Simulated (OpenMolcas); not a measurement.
# A workflow on C6H4F2 (SMILES Fc1ccc(F)cc1)

We compute a single-point energy (HF/ANO-XS-MB), then the energy (CASSCF(6,6)/ANO-XS-VDZP), then a single-point energy (CASPT2(6,6)/ANO-XS-VDZP) of C6H4F2. 

The results are computed with OpenMolcas 26.06.

## Step 1: The molecule

C6H4F2 has 12 atoms, charge 0, and is taken as a singlet. As SMILES, `Fc1ccc(F)cc1`. Geometry: relaxed at GFN2-xTB.

Bond lengths: F1–C2 1.347 Å, C2–C3 1.384 Å, C3–C4 1.383 Å, C4–C5 1.384 Å, C5–F6 1.348 Å, C5–C7 1.384 Å, C2–C8 1.384 Å, C7–C8 1.383 Å, C3–H9 1.078 Å, C4–H10 1.078 Å, C7–H11 1.078 Å, C8–H12 1.078 Å. Some angles: F1–C2–C3 118.9°, F1–C2–C8 118.9°, C3–C2–C8 122.2°, C2–C3–C4 118.9°, C3–C4–C5 118.9°, C4–C5–F6 118.9°, C4–C5–C7 122.2°, F6–C5–C7 118.9°, C5–C7–C8 118.9°, C2–C8–C7 118.9°.

## Step 2: The energy at HF/ANO-XS-MB (DKH2) (run 1)

Contents of step1.input:

```
* C6H4F2 Hartree-Fock

&GATEWAY
 Coord
 12
 bohr
 F      1.54861166    -2.85305181     3.95451648
 C      0.77849157    -1.43386749     1.98612105
 C      1.36844517     1.11452267     1.95957040
 C      0.57717905     2.57174718    -0.06032006
 C     -0.77813253     1.43371631    -1.98661238
 F     -1.55004785     2.85513051    -3.95353382
 C     -1.36810502    -1.11410693    -1.95985386
 C     -0.57617750    -2.57193615     0.06039565
 H      2.42956419     1.92570651     3.49869564
 H      0.99588567     4.56355631    -0.15544887
 H     -2.42850594    -1.92823874    -3.49716496
 H     -0.99718958    -4.56319726     0.15363473
 Basis = ANO-XS-MB
 Group = NoSym

&SEWARD
 Relativistic = R02E00

&SCF
 PrOrbitals = 0
```

The run is started by

```sh
$ export MOLCAS_MEM=1860
$ pymolcas step1.input > step1.log
```

Log:

```text
--- Start Module: gateway ---
[...]
--- Stop Module: gateway /rc=_RC_ALL_IS_WELL_ ---
--- Start Module: seward ---
[...]
      Basis functions           44
--- Stop Module: seward /rc=_RC_ALL_IS_WELL_ ---
[...]
--- Start Module: scf ---
[...]
       Convergence after  10 Iterations
[...]
::    Total SCF energy                               -427.8747732879
[...]
      Total spin, S                                     0.0000000000
[...]
      Total electronic charge=   58.000000
      Total            charge=   -0.000000
[...]
      Dipole Moment (debye):
      Origin of the operator (angstrom)=   -0.0000    0.0002    0.0000
                   X=  1.0073E-03               Y= -2.0386E-03               Z=  4.9091E-04           Total=  2.3263E-03
      Quadrupole Moment (debye*angstrom):
[...]
--- Stop Module: scf /rc=_RC_ALL_IS_WELL_ ---
[...]
```

Wall time 2.1 s (1 thread of Arm Neoverse V2, shared host); peak memory 0.38 GiB.

## Step 3: A single-point energy at CASSCF(6,6)/ANO-XS-VDZP (DKH2, RICD fitting) (run 2)

Contents of step2.inp:

```
&GATEWAY
 Coord
 12
 bohr
 F      1.54861166    -2.85305181     3.95451648
 C      0.77849157    -1.43386749     1.98612105
 C      1.36844517     1.11452267     1.95957040
 C      0.57717905     2.57174718    -0.06032006
 C     -0.77813253     1.43371631    -1.98661238
 F     -1.55004785     2.85513051    -3.95353382
 C     -1.36810502    -1.11410693    -1.95985386
 C     -0.57617750    -2.57193615     0.06039565
 H      2.42956419     1.92570651     3.49869564
 H      0.99588567     4.56355631    -0.15544887
 H     -2.42850594    -1.92823874    -3.49716496
 H     -0.99718958    -4.56319726     0.15363473
 Basis = ANO-XS-MB
 Group = NoSym

&SEWARD
 Relativistic = R02E00

&RASSCF
 FileOrb = $CurrDir/step1.ScfOrb
 Spin = 1
 Nactel = 6 0 0
 Inactive = 26
 Ras2 = 6
 OrbListing = Nothing
>>> COPY $Project.RunFile RUNFIL1
>>> COPY $Project.RasOrb INPORB

&GATEWAY
 Coord
 12
 bohr
 F      1.54861166    -2.85305181     3.95451648
 C      0.77849157    -1.43386749     1.98612105
 C      1.36844517     1.11452267     1.95957040
 C      0.57717905     2.57174718    -0.06032006
 C     -0.77813253     1.43371631    -1.98661238
 F     -1.55004785     2.85513051    -3.95353382
 C     -1.36810502    -1.11410693    -1.95985386
 C     -0.57617750    -2.57193615     0.06039565
 H      2.42956419     1.92570651     3.49869564
 H      0.99588567     4.56355631    -0.15544887
 H     -2.42850594    -1.92823874    -3.49716496
 H     -0.99718958    -4.56319726     0.15363473
 Basis = ANO-XS-VDZP
 Group = NoSym
 RICD

&SEWARD
 Relativistic = R02E00
>>> COPY $Project.RunFile RUNFIL2

&EXPBAS

&RASSCF
 FileOrb = $Project.ExpOrb
 Spin = 1
 Nactel = 6 0 0
 Inactive = 26
 Ras2 = 6
 OrbListing = Nothing
 OrbAppear = Compact
```

The run is started by

```sh
$ export MOLCAS_MEM=1860
$ pymolcas step2.inp > step2.log
```

Log:

```text
--- Start Module: gateway ---
[...]
--- Stop Module: gateway /rc=_RC_ALL_IS_WELL_ ---
[...]
      Basis functions           44
[...]
      Number of active orbitals                  6
[...]
      Spin quantum number                      0.0
[...]
      Active orbitals                            6
[...]
      Number of CSFs                           175
[...]
      Number of root(s) required                 1
[...]
 ###    WARNING: Large orbital rotation.                                     ###
 ###############################################################################
      Molecular orbital  32 of symmetry 1 MO space 2  weight is    0.494872
[...]
      Convergence after 13 iterations
[...]
      printout of CI-coefficients larger than  0.05 for root  1
      energy=    -427.949379
      conf/sym  111111     Coeff  Weight
             1  222000  -0.93568 0.87550
            13  220020   0.15523 0.02410
            18  2udud0  -0.12544 0.01573
            27  u2d0ud   0.11078 0.01227
            29  202200   0.15482 0.02397
            38  ud2u0d  -0.11254 0.01267
[...]
      Natural orbitals and occupation numbers for root  1
      sym 1:   1.959921   1.891566   1.890483   0.110402   0.108740   0.038888
      ************************************************************************************************************************
      *                                                    Final results                                                     *
[...]
::    RASSCF root number  1 Total energy:   -427.94937944
[...]
      Basis functions          132
[...]
--- Start Module: expbas ---
[...]
--- Stop Module: expbas /rc=_RC_ALL_IS_WELL_ ---
--- Start Module: rasscf ---
[...]
      Convergence after 11 iterations
[...]
      Natural orbitals and occupation numbers for root  1
      sym 1:   1.962439   1.906192   1.903235   0.097121   0.095910   0.035104
      ************************************************************************************************************************
      *                                                    Final results                                                     *
[...]
::    RASSCF root number  1 Total energy:   -428.73894995
[...]
      Total electronic charge=   58.000000
      Total            charge=   -0.000000
[...]
      Dipole Moment (debye):
      Origin of the operator (angstrom)=   -0.0000    0.0002    0.0000
                   X=  9.6741E-04               Y= -2.4182E-03               Z=  7.9462E-04           Total=  2.7231E-03
      Quadrupole Moment (debye*angstrom):
[...]
--- Stop Module: rasscf /rc=_RC_ALL_IS_WELL_ ---
[...]
```

Wall time 14 s (1 thread of Arm Neoverse V2, shared host); peak memory 0.38 GiB.

## Step 4: The energy at CASPT2(6,6)/ANO-XS-VDZP (DKH2, RICD fitting, ipea shift 0.25 Eh, pt2 variant SS) (run 3)

Contents of step3.input:

```
* C6H4F2 CASPT2
&GATEWAY
COORD
12
bohr
F      1.54861166    -2.85305181     3.95451648
C      0.77849157    -1.43386749     1.98612105
C      1.36844517     1.11452267     1.95957040
C      0.57717905     2.57174718    -0.06032006
C     -0.77813253     1.43371631    -1.98661238
F     -1.55004785     2.85513051    -3.95353382
C     -1.36810502    -1.11410693    -1.95985386
C     -0.57617750    -2.57193615     0.06039565
H      2.42956419     1.92570651     3.49869564
H      0.99588567     4.56355631    -0.15544887
H     -2.42850594    -1.92823874    -3.49716496
H     -0.99718958    -4.56319726     0.15363473
BASIS=ANO-XS-VDZP
GROUP=NoSym
RICD
&SEWARD
RELATIVISTIC=R02E00
&RASSCF
FILEORB=$CurrDir/step2.RasOrb
SPIN=1
NACTEL=6 0 0
INACTIVE=26
RAS2=6
ORBLISTING=Nothing
ORBAPPEAR=Compact
&CASPT2
IMAGINARY=0.2
```

The run is started by

```sh
$ export MOLCAS_MEM=1860
$ pymolcas step3.input > step3.log
```

Log:

```text
--- Start Module: gateway ---
[...]
--- Stop Module: gateway /rc=_RC_ALL_IS_WELL_ ---
[...]
      Basis functions          132
[...]
--- Start Module: rasscf ---
[...]
      Number of active orbitals                  6
[...]
      Spin quantum number                      0.0
[...]
      Active orbitals                            6
[...]
      Number of CSFs                           175
[...]
      Number of root(s) required                 1
[...]
      Convergence after  4 iterations
[...]
      printout of CI-coefficients larger than  0.05 for root  1
      energy=    -428.738950
      conf/sym  111111     Coeff  Weight
             1  222000  -0.94320 0.88963
            13  220020   0.14456 0.02090
            18  2udud0  -0.11066 0.01225
            27  u2d0ud   0.10809 0.01168
            29  202200   0.14432 0.02083
            38  ud2u0d  -0.10518 0.01106
[...]
      Natural orbitals and occupation numbers for root  1
      sym 1:   1.962439   1.906192   1.903235   0.097121   0.095910   0.035104
      ************************************************************************************************************************
      *                                                    Final results                                                     *
[...]
::    RASSCF root number  1 Total energy:   -428.73894995
[...]
      Total electronic charge=   58.000000
      Total            charge=   -0.000000
[...]
      Dipole Moment (debye):
      Origin of the operator (angstrom)=   -0.0000    0.0002    0.0000
                   X=  9.6703E-04               Y= -2.4184E-03               Z=  7.9472E-04           Total=  2.7231E-03
      Quadrupole Moment (debye*angstrom):
[...]
--- Stop Module: rasscf /rc=_RC_ALL_IS_WELL_ ---
[...]
--- Start Module: caspt2 ---
[...]
      E2 (Variational):          -1.0442822784
      Total energy:            -429.7832322304
[...]
      Reference weight:           0.76840
[...]
::    CASPT2 Root  1     Total energy:   -429.78323223
[...]
--- Stop Module: caspt2 /rc=_RC_ALL_IS_WELL_ ---
[...]
```

It took 14 s on 1 thread of Arm Neoverse V2, shared host; peak memory 0.16 GiB.

## Step 5: What came out

| quantity | value |
| --- | --- |
| run 1, HF/ANO-XS-MB: total energy | -427.87477 Eh |
| run 1, HF/ANO-XS-MB: dipole moment | 0.00 D |
| run 1, HF/ANO-XS-MB: HOMO energy | -12.59 eV |
| run 1, HF/ANO-XS-MB: LUMO energy | 0.26 eV |
| run 1, HF/ANO-XS-MB: HOMO–LUMO gap | 12.85 eV |
| run 2, CASSCF(6,6)/ANO-XS-VDZP: total energy | -428.73895 Eh |
| run 2, CASSCF(6,6)/ANO-XS-VDZP: dipole moment (CASSCF density) | 0.00 D |
| run 3, CASPT2(6,6)/ANO-XS-VDZP: total energy | -429.78323 Eh |
| run 3, CASPT2(6,6)/ANO-XS-VDZP: dipole moment (CASSCF density) | 0.00 D |

In words: Mulliken charges (run 1, HF/ANO-XS-MB) run from -0.38 on F1 to +0.32 on C2; they depend strongly on the basis. Mulliken charges (run 2, CASSCF(6,6)/ANO-XS-VDZP) run from -0.28 on F6 to +0.33 on C2; they depend strongly on the basis.
